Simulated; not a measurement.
# CH7AlSiTe: the cost of one run

All numbers are computed with the Python package of the program. Level of theory: LC-ωPBE/def2-SVP.

### 1 The system

Bond lengths: C1–Al2 1.925 Å, Al2–Te3 2.575 Å, Te3–Si4 2.501 Å, C1–H5 1.152 Å, C1–H6 1.137 Å, C1–H7 1.131 Å, Al2–H8 1.561 Å, Si4–H9 1.491 Å, Si4–H10 1.395 Å, Si4–H11 1.497 Å. Angles (14 of 16 angles, heavy atoms first): C1–Al2–Te3 118.8°, Al2–Te3–Si4 92.0°, C1–Al2–H8 121.7°, Te3–Al2–H8 119.4°, Al2–C1–H5 111.4°, Al2–C1–H6 113.4°, Al2–C1–H7 112.1°, Te3–Si4–H9 105.3°, Te3–Si4–H10 111.2°, Te3–Si4–H11 106.0°, H5–C1–H6 106.5°, H5–C1–H7 106.6°, H6–C1–H7 106.3°, H9–Si4–H10 112.8°.

ch7alsite.xyz, read by the script:

```xyz
11

C    -1.89100    0.91690    0.54230
Al   -0.88650   -0.68650    0.89890
Te    1.61190   -0.48190    1.48800
Si    2.26120   -0.38770   -0.92540
H    -2.97850    0.67520    0.25090
H    -1.94430    1.62330    1.43120
H    -1.45170    1.51360   -0.31190
H    -1.52560   -2.10390    0.75600
H     1.50700    0.76820   -1.49040
H     3.64260   -0.25670   -1.07260
H     1.72000   -1.63750   -1.54640
```

### 2 The script

File ch7alsite_energy.py:

```python
'''Single point of CH7AlSiTe.'''

from pathlib import Path

import dft as az

BASIS = 'def2-SVP'
XC = 'lc_wpbe'

system = az.Crystal.molecule_from_extxyz('ch7alsite.xyz')

base = system.calculation().basis(gaussian=BASIS).functional(XC).orbitals()
result = base.run(runs_dir='runs')
data = result.report

for key in ('converged', 'free_energy_ev', 'reference_energy_ev', 'n_frozen', 'n_occupied', 'n_virtual'):
    print(f'{key:22s} {data[key]}')

field = data['mean_field']
print('<S^2> =', round(abs(field['state']['spin_squared']), 4), ' all-electron relativity setting:', field['relativity'])
print('passes:', field['passes'])
if 'symmetry' in field:
    print('occupied orbitals by irrep:', field['symmetry']['occupied'])

lines = Path(data['orbitals_path']).read_text().splitlines()
field_of = lambda key: [line.split('=')[1].strip() for line in lines if line.startswith(key)]
orbitals = [(27.211386 * float(e), s, float(n)) for e, s, n in zip(field_of('Ene='), field_of('Spin='), field_of('Occup='))]
homo = max(e for e, _, n in orbitals if n > 0.5)
lumo = min(e for e, _, n in orbitals if n < 0.5)
for e, spin, n in sorted(orbitals):
    if homo - 15 < e < lumo + 5:
        print(f'{spin:6s} {e:10.3f} eV  occupation {n:.0f}')
```

### 3 What the engine is handed

The engine receives this input:

```yaml
crystal:
  periodic: [false, false, false]
  atoms:
    - { symbol: C, position_ang: [-1.891, 0.9169, 0.5423] }
    - { symbol: Al, position_ang: [-0.8865, -0.6865, 0.8989] }
    - { symbol: Te, position_ang: [1.6119, -0.4819, 1.488] }
    - { symbol: Si, position_ang: [2.2612, -0.3877, -0.9254] }
    - { symbol: H, position_ang: [-2.9785, 0.6752, 0.2509] }
    - { symbol: H, position_ang: [-1.9443, 1.6233, 1.4312] }
    - { symbol: H, position_ang: [-1.4517, 1.5136, -0.3119] }
    - { symbol: H, position_ang: [-1.5256, -2.1039, 0.756] }
    - { symbol: H, position_ang: [1.507, 0.7682, -1.4904] }
    - { symbol: H, position_ang: [3.6426, -0.2567, -1.0726] }
    - { symbol: H, position_ang: [1.72, -1.6375, -1.5464] }
basis:
  gaussian:
    orbitals: def2-SVP
hamiltonian:
  xc: lc_wpbe
output:
  orbitals: {}
```

### 4 Running it

Run with:

```bash
$ python ch7alsite_energy.py
```

**Question.** How long does this script take on 1 thread of AMD EPYC, shared host, and how much memory does it need?

About 11 s, with a peak of 0.28 GiB.
